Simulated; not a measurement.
# BaSn2BTeF2: a short molecular-dynamics run

Aim: set BaSn2BTeF2 (a stack of thin films, 14 atoms, not relaxed) in motion for 60 steps of 1 fs under a Nosé-Hoover thermostat at 300 K, and see how temperature, energy and positions respond.

Method: DFT PBE, plane waves, PAW, scalar-relativistic, no spin polarisation.

### 1 The system as given

The cell holds 14 atoms (B2Ba2F4Sn4Te2): a = 5.505 Å, b = 4.886 Å, c = 13.149 Å, α = 89.97°, β = 90.36°, γ = 87.15°.

Coordinates:

```
CELL_PARAMETERS angstrom
5.50488 -0.00975 -0.01721
0.25173 4.87928 0.00138
-0.04129 0.00585 13.14857
ATOMIC_POSITIONS crystal
B 0.89714 0.18269 0.19140
B 0.16753 0.82841 0.30027
F 0.06116 0.37975 0.44263
F 0.66814 0.73201 0.25433
F 0.02236 0.67916 0.09028
F 0.39748 0.38998 0.27171
Sn 0.24201 0.98115 0.14626
Sn 0.91426 0.01242 0.36378
Sn 0.78832 0.48766 0.12174
Sn 0.33440 0.57149 0.40860
Ba 0.71654 0.13136 0.61203
Ba 0.22633 0.61841 0.86538
Te 0.22145 0.62063 0.63226
Te 0.71724 0.17649 0.85635
```

### 2 Dynamics

Input file input.yaml:

```yaml
crystal:
  lattice:
    - [5.504875, -0.00975, -0.017213]
    - [0.251729, 4.879283, 0.001381]
    - [-0.041285, 0.005849, 13.14857]
  atoms:
    - { symbol: B, position: [0.897136, 0.182695, 0.191395] }
    - { symbol: B, position: [0.167525, 0.828412, 0.300267] }
    - { symbol: F, position: [0.061157, 0.379753, 0.442633] }
    - { symbol: F, position: [0.668136, 0.732006, 0.254326] }
    - { symbol: F, position: [0.022364, 0.679159, 0.090282] }
    - { symbol: F, position: [0.397483, 0.389983, 0.271709] }
    - { symbol: Sn, position: [0.242006, 0.981151, 0.14626] }
    - { symbol: Sn, position: [0.914255, 0.012415, 0.363777] }
    - { symbol: Sn, position: [0.788323, 0.487663, 0.121743] }
    - { symbol: Sn, position: [0.334403, 0.571485, 0.408599] }
    - { symbol: Ba, position: [0.716536, 0.131356, 0.612029] }
    - { symbol: Ba, position: [0.226326, 0.618413, 0.865385] }
    - { symbol: Te, position: [0.221452, 0.62063, 0.632257] }
    - { symbol: Te, position: [0.71724, 0.17649, 0.856347] }
kpoints:
  mp_grid: { grid: [3, 3, 1] }
magnetization:
  spin_polarized: false
scf:
  occupations: { method: fermi_dirac, width: 0.1 }
hamiltonian:
  pseudopotentials: { kind: paw }
  xc: pbe
basis:
  ecutwfc: 420
md:
  timestep: 1.0
  n_steps: 60
  ensemble: nvt_nose_hoover
  temperature: 300.0
  initial_velocities: maxwell_boltzmann
  seed: 961977
```

On the command line:

```
> dft run input.yaml --threads 2 --pin off --max-ram 2560MiB --backend cpu --events-out ev --progress --plain --runs-dir out
```

Standard output, cut to the lines that bear on the results:

```text
Warning: md: disabling space-group detection — thermal motion breaks the input geometry's symmetry, so no spatial operation reduces the k-mesh or symmetrises the density; time reversal is kept, so that k and −k are solved as one point where they differ and the mesh holds both, and exact [...]
Warning: RAYON_NUM_THREADS=2 ignored (pool sized by the plan → 2); use --threads N
[...]
Pseudopotentials: kind: paw
Pseudopotential: B, paw, valence charge 3, recommended cutoff 420 eV (normal), B.paw
Pseudopotential: F, paw, valence charge 7, recommended cutoff 420 eV (normal), F.paw
Pseudopotential: Sn, paw, valence charge 14, recommended cutoff 420 eV (normal), Sn.paw
Pseudopotential: Ba, paw, valence charge 10, recommended cutoff 420 eV (normal), Ba.paw
Pseudopotential: Te, paw, valence charge 16, recommended cutoff 420 eV (normal), Te.paw
Functional definition: PBE
[...]
Crystal: 14 atoms, lattice volume = 353.197 Å³
Basis set: ecut = 420 eV, 6905 PW (Γ), exchange–correlation on 80×72×180 points (8 copies of the dense FFT grid, shifted against one another)
Bands: 86, of which v1, the nominal top of the filled ones, is band 71 counted from 1 (70 counted from 0)
Symmetry: 1 space group operations
k-points: 5 of 9 (time reversal used)
[...]
SCF iter   1: F=—  HF=-53493.718965 eV  |F-HF|=—  |Δ(HF+E_count)|=         —  Δρ=6.20e-3  dr2=1.78e-1  ethr=1.77e-3  ⟨swp⟩=9.4  Hψ=2157  notcnv=0  defer=6
[...]
md step     0: t =     0.00 fs  T =   300.0 K  F+E_penalty+E_count = -53493.68443320 eV  E_kin = 0.504114 eV  conserved = -53493.18031921 eV  (11 SCF iters)
[...]
md step     1: t =     1.00 fs  T =   404.0 K  F+E_penalty+E_count = -53493.86075878 eV  E_kin = 0.678810 eV  conserved = -53493.18194261 eV  (8 SCF iters)
[...]
SCF iter   8: F=—  HF=-53494.238871 eV  |F-HF|=—  |Δ(HF+E_count)|=   1.02e-8  Δρ=2.07e-6  dr2=2.67e-8  ethr=7.12e-11  ⟨swp⟩=2.0  Hψ=805  notcnv=0
```

### 3 More of the same log

The log, continued, cut to the lines that bear on the results:

```text
SCF iter   9: F=-53494.238871 eV  HF=-53494.238871 eV  |F-HF|=2.71e-9  |Δ(HF+E_count)|=   2.64e-9  Δρ=8.31e-7  dr2=4.00e-9  ethr=9.86e-12  ⟨swp⟩=5.2  Hψ=1596  notcnv=0
[...]
md step     2: t =     2.00 fs  T =   627.0 K  F+E_penalty+E_count = -53494.23887133 eV  E_kin = 1.053659 eV  conserved = -53493.18512308 eV  (9 SCF iters)
[...]
md step    16: t =    16.00 fs  T =  2892.9 K  F+E_penalty+E_count = -53498.61855823 eV  E_kin = 4.861134 eV  conserved = -53493.19368106 eV  (4 SCF iters)
[...]
md step    30: t =    30.00 fs  T =  2721.6 K  F+E_penalty+E_count = -53499.79945868 eV  E_kin = 4.573298 eV  conserved = -53493.19459512 eV  (9 SCF iters)
[...]
md step    44: t =    44.00 fs  T =  2113.9 K  F+E_penalty+E_count = -53500.03535813 eV  E_kin = 3.552199 eV  conserved = -53493.19291015 eV  (3 SCF iters)
[...]
md step    60: t =    60.00 fs  T =  2007.0 K  F+E_penalty+E_count = -53500.99828717 eV  E_kin = 3.372546 eV  conserved = -53493.19309176 eV  (7 SCF iters)
SCF converged after 7 iterations
Free energy (F): -53500.998287 eV
[...]
E sigma→0 (E₀):  -53500.952371 eV
Entropy (-TS):   -0.091832 eV (-6.559 meV/atom)
Fermi energy:    7.166708 eV
[...]
--- Forces (eV/Å), atoms counted from 1 ---
  atom   1  B      1.70806259    -1.49613352     1.39867400
  atom   2  B     -0.03604942     0.99053181    -0.25130231
  atom   3  F      0.13970438    -0.21730737    -0.75144995
  atom   4  F     -0.11562223    -0.77144044    -0.73970129
  atom   5  F     -0.62304622     0.23978940     1.58646160
  atom   6  F      0.31288622     1.13578386     1.49982622
  atom   7  Sn    -1.10100818    -0.89521585    -0.70897507
  atom   8  Sn    -0.10214864     0.65187915    -0.67540000
[...]
--- MD trajectory: 60 steps, t = 0.0 → 60.0 fs ---
  final state: T = 2007.0 K   F+E_penalty+E_count = -53500.99828717 eV   E_kin = 3.372546 eV
  conserved energy: peak-to-peak 1.840e-2 eV (1.314e-3 eV/atom) over 60.0 fs
```

It took 6.3 min on 2 threads of Arm Neoverse V1, shared host; peak memory 0.88 GiB.

### 4 Frames and traces

One step in 3; energies are changes from step 0; msd is the mean square displacement from the start, the centre of mass held:

| time (fs) | T (K) | potential energy change (meV/atom) | conserved energy change (meV/atom) | msd F (Å²) | msd B (Å²) | msd Sn (Å²) | msd Ba (Å²) |
| --- | --- | --- | --- | --- | --- | --- | --- |
| 0.0 | 300 | 0.0 | 0.00 | 0.000 | 0.000 | 0.000 | 0.000 |
| 3.0 | 940 | -77.4 | -0.62 | 0.001 | 0.001 | 0.000 | 0.000 |
| 6.0 | 2047 | -211.9 | -1.24 | 0.006 | 0.014 | 0.000 | 0.000 |
| 9.0 | 2855 | -313.5 | -1.29 | 0.018 | 0.055 | 0.001 | 0.001 |
| 12.0 | 3144 | -358.9 | -1.18 | 0.039 | 0.131 | 0.003 | 0.001 |
| 15.0 | 3002 | -358.9 | -1.03 | 0.070 | 0.233 | 0.006 | 0.001 |
| 18.0 | 2653 | -337.3 | -0.77 | 0.108 | 0.335 | 0.009 | 0.002 |
| 21.0 | 2425 | -331.2 | -0.60 | 0.155 | 0.408 | 0.014 | 0.003 |
| 24.0 | 2484 | -360.5 | -0.76 | 0.209 | 0.435 | 0.021 | 0.003 |
| 27.0 | 2658 | -405.1 | -0.98 | 0.268 | 0.422 | 0.028 | 0.004 |
| 30.0 | 2722 | -436.8 | -1.02 | 0.331 | 0.385 | 0.038 | 0.005 |
| 33.0 | 2641 | -450.0 | -0.96 | 0.397 | 0.338 | 0.049 | 0.006 |
| 36.0 | 2496 | -453.2 | -0.91 | 0.463 | 0.287 | 0.062 | 0.007 |
| 39.0 | 2344 | -453.7 | -0.91 | 0.525 | 0.234 | 0.077 | 0.008 |
| 42.0 | 2202 | -453.6 | -0.91 | 0.580 | 0.183 | 0.093 | 0.009 |
| 45.0 | 2073 | -453.9 | -0.89 | 0.624 | 0.139 | 0.110 | 0.009 |
| 48.0 | 1975 | -457.1 | -0.87 | 0.656 | 0.103 | 0.129 | 0.010 |
| 51.0 | 1923 | -465.5 | -0.87 | 0.674 | 0.078 | 0.149 | 0.011 |
| 54.0 | 1922 | -480.3 | -0.87 | 0.681 | 0.064 | 0.170 | 0.012 |
| 57.0 | 1958 | -500.1 | -0.89 | 0.679 | 0.063 | 0.192 | 0.012 |
| 60.0 | 2007 | -522.4 | -0.91 | 0.671 | 0.074 | 0.214 | 0.013 |

time (fs), T (K) and a bar:
```
      0.0        300 
      3.0        940 #######
      5.0       1684 ###############
      8.0       2643 #########################
     10.0       3008 #############################
     13.0       3136 ##############################
     16.0       2893 ###########################
     18.0       2653 #########################
     21.0       2425 ######################
     23.0       2438 #######################
     26.0       2605 ########################
     29.0       2719 ##########################
     31.0       2708 #########################
     34.0       2596 ########################
     37.0       2444 #######################
     39.0       2344 ######################
     42.0       2202 ####################
     44.0       2114 ###################
     47.0       2003 ##################
     50.0       1935 #################
     52.0       1918 #################
     55.0       1931 #################
     57.0       1958 ##################
     60.0       2007 ##################
```

### 5 Positions and forces

Extended XYZ, with forces in eV/Å:

```xyz
14
Lattice="5.505 -0.010 -0.017 0.252 4.879 0.001 -0.041 0.006 13.149" Properties=species:S:1:pos:R:3:forces:R:3 pbc="T T T" time_fs=9.0 T=2855 dE=-4.3888
B     5.090    0.737    2.679   -0.467   -0.281    1.896
B     1.282    3.974    3.835    0.645    0.587   -2.042
F     0.313    1.801    5.825   -1.422   -0.626    0.572
F     3.889    3.551    3.264    1.142    0.663   -0.003
F     0.421    3.441    1.061    0.870   -0.882   -2.817
F     2.298    1.879    3.531   -0.595   -1.810   -0.609
Sn    1.590    4.800    1.922    4.583    1.517   -0.871
Sn    4.998    0.070    4.773   -4.132    0.791    0.981
Sn    4.399    2.378    1.588   -4.780   -0.202   -0.229
Sn    1.973    2.779    5.370    3.882   -0.323    1.782
Ba    3.972    0.648    8.020    0.037   -0.019    0.044
Ba    1.358    3.005   11.373   -0.033    0.276    1.412
Te    1.350    3.028    8.346   -0.080    0.527   -0.644
Te    3.962    0.854   11.249    0.351   -0.217    0.526
14
Lattice="5.505 -0.010 -0.017 0.252 4.879 0.001 -0.041 0.006 13.149" Properties=species:S:1:pos:R:3:forces:R:3 pbc="T T T" time_fs=17.0 T=2772 dE=-4.8263
B     5.183    0.551    2.943   -0.399    2.211   -4.053
B     1.489    3.920    3.622   -1.740   -0.495    3.233
F     0.174    1.731    5.851    0.077    0.731    0.601
F     3.959    3.560    3.204    0.866    0.580    0.595
F     0.591    3.544    0.850   -1.267   -2.208   -2.260
F     2.298    1.800    3.480   -0.341   -1.114   -0.359
Sn    1.628    4.821    1.918    4.217    3.598   -4.325
Sn    4.953    0.090    4.786   -2.399   -2.122    4.686
Sn    4.318    2.382    1.586   -1.077   -1.308   -0.433
Sn    1.998    2.771    5.381    1.921   -0.436    1.255
Ba    3.990    0.656    8.008    0.019    0.008    0.127
Ba    1.351    2.992   11.378   -0.040    0.239    1.515
Te    1.350    3.029    8.373   -0.128    0.552   -1.047
Te    3.968    0.848   11.253    0.289   -0.235    0.465
14
Lattice="5.505 -0.010 -0.017 0.252 4.879 0.001 -0.041 0.006 13.149" Properties=species:S:1:pos:R:3:forces:R:3 pbc="T T T" time_fs=26.0 T=2605 dE=-5.4686
B     5.256    0.491    2.971   -0.488    1.925   -3.843
B     1.600    3.838    3.583   -1.861   -0.280    2.387
F     0.032    1.685    5.901    0.703    1.489    0.857
F     4.063    3.591    3.164    0.649    0.584    0.924
F     0.728    3.578    0.555   -0.795   -0.923   -0.327
F     2.286    1.678    3.413   -0.078   -0.500   -0.213
Sn    1.691    4.863    1.890    2.931    2.171   -4.445
Sn    4.892    0.099    4.825   -2.196   -2.512    3.785
Sn    4.227    2.379    1.582   -0.315   -1.655   -0.954
Sn    2.036    2.760    5.400    1.272   -0.740    1.417
Ba    4.008    0.665    7.996   -0.077    0.022    0.392
Ba    1.344    2.981   11.390    0.080    0.065    1.174
Te    1.349    3.033    8.396   -0.061    0.571   -1.549
Te    3.976    0.841   11.259    0.237   -0.216    0.395
14
Lattice="5.505 -0.010 -0.017 0.252 4.879 0.001 -0.041 0.006 13.149" Properties=species:S:1:pos:R:3:forces:R:3 pbc="T T T" time_fs=34.0 T=2596 dE=-6.3240
B     5.279    0.556    2.784   -2.131    1.220    0.940
B     1.582    3.761    3.684   -1.638    1.532   -1.199
F    -0.061    1.694    5.968    0.717    1.378    0.694
F     4.167    3.634    3.160    0.479    0.314    0.501
F     0.809    3.573    0.308   -0.830    0.128    1.939
F     2.273    1.564    3.353    0.074   -0.058   -0.049
Sn    1.758    4.907    1.845    3.070   -0.352   -2.428
Sn    4.833    0.093    4.876   -1.041   -1.632   -0.746
Sn    4.152    2.368    1.574   -0.495   -1.298   -0.935
Sn    2.074    2.747    5.423    1.220   -1.204    2.438
Ba    4.022    0.673    7.988   -0.203    0.017    0.734
Ba    1.338    2.972   11.405    0.487   -0.434   -0.294
Te    1.348    3.039    8.406    0.074    0.555   -1.932
Te    3.983    0.834   11.267    0.218   -0.166    0.336
14
Lattice="5.505 -0.010 -0.017 0.252 4.879 0.001 -0.041 0.006 13.149" Properties=species:S:1:pos:R:3:forces:R:3 pbc="T T T" time_fs=43.0 T=2157 dE=-6.3497
B     5.186    0.694    2.633   -0.306   -0.264    1.639
B     1.460    3.773    3.726   -1.112    1.547   -1.213
F    -0.129    1.753    6.060    0.496    0.718    0.128
F     4.291    3.689    3.174    0.055   -0.181   -0.184
F     0.859    3.574    0.133   -1.378    1.193    4.535
F     2.264    1.445    3.292    0.293    0.497    0.411
Sn    1.843    4.952    1.784    1.056   -0.774   -0.776
Sn    4.765    0.078    4.925   -0.234   -0.738   -1.769
Sn    4.072    2.349    1.560   -0.895   -0.337   -0.979
Sn    2.119    2.728    5.460    0.731   -0.722    1.604
Ba    4.036    0.680    7.983   -0.310   -0.009    1.110
Ba    1.335    2.960   11.418    1.147   -1.341   -2.794
Te    1.348    3.048    8.406    0.272    0.544   -2.029
Te    3.992    0.826   11.276    0.186   -0.134    0.318
14
Lattice="5.505 -0.010 -0.017 0.252 4.879 0.001 -0.041 0.006 13.149" Properties=species:S:1:pos:R:3:forces:R:3 pbc="T T T" time_fs=51.0 T=1923 dE=-6.5176
B     5.089    0.793    2.605    1.533   -1.652    1.828
B     1.295    3.872    3.692   -0.460    0.990   -0.153
F    -0.169    1.825    6.140    0.328    0.194   -0.382
F     4.393    3.728    3.180   -0.214   -0.522   -0.551
F     0.856    3.611    0.130   -1.257    1.182    4.127
F     2.265    1.365    3.255    0.401    0.982    1.114
Sn    1.918    4.984    1.730   -0.495   -0.747   -0.645
Sn    4.709    0.061    4.956    0.045   -0.018   -1.532
Sn    4.003    2.332    1.543   -1.142    0.454   -1.406
Sn    2.159    2.708    5.498   -0.010    0.050    0.204
Ba    4.046    0.686    7.985   -0.335   -0.038    1.362
Ba    1.338    2.945   11.417    1.030   -1.336   -2.417
Te    1.349    3.058    8.396    0.420    0.583   -1.868
Te    4.000    0.819   11.285    0.157   -0.122    0.318
14
Lattice="5.505 -0.010 -0.017 0.252 4.879 0.001 -0.041 0.006 13.149" Properties=species:S:1:pos:R:3:forces:R:3 pbc="T T T" time_fs=60.0 T=2007 dE=-7.3139
B     5.081    0.795    2.693    1.708   -1.496    1.399
B     1.095    4.040    3.642   -0.036    0.991   -0.251
F    -0.197    1.906    6.208    0.140   -0.217   -0.751
F     4.492    3.749    3.165   -0.116   -0.771   -0.740
F     0.809    3.689    0.270   -0.623    0.240    1.586
F     2.281    1.318    3.259    0.313    1.136    1.500
Sn    1.993    5.012    1.671   -1.101   -0.895   -0.709
Sn    4.651    0.044    4.979   -0.102    0.652   -0.675
Sn    3.925    2.317    1.518   -0.390   -0.098   -1.115
Sn    2.201    2.688    5.539   -0.517    0.482   -0.562
Ba    4.054    0.692    7.994   -0.284   -0.059    1.512
Ba    1.345    2.923   11.405    0.328   -0.476   -0.016
Te    1.353    3.072    8.376    0.542    0.631   -1.495
Te    4.009    0.810   11.296    0.138   -0.117    0.317
```

### 6 Outcome

| quantity | value |
| --- | --- |
| length | 60 steps of 1 fs |
| temperature, first and last step | 300 and 2007 K |
| temperature, second half | mean 2195 K, from 1917 to 2722 K |
| potential energy, second half | -465 meV/atom from the start |
| largest change of the conserved energy | 1.31 meV/atom |
| mean square displacement, second half | F 0.576, B 0.173, Sn 0.116, Ba 0.009 Å² |

In words: Against a set 300 K the second half averages 2195 K, going from 2722 to 2007 K over that half; the potential energy of that half lies 465 meV/atom under the start, so the atoms have moved to lower-lying arrangements, and the energy set free heats the cell. The conserved energy strays from its start by at most 1.31 meV/atom, 0.5 % of the mean kinetic energy, so a step of 1 fs is short enough over this time. The atom that moves most swings out by 1.25 Å (the median distance to the nearest neighbour, bonds to H left out, is 1.95 Å), and none ends a neighbour distance from its start. 60 fs on 14 atoms is far too short and small for converged averages. The k-mesh is coarse.
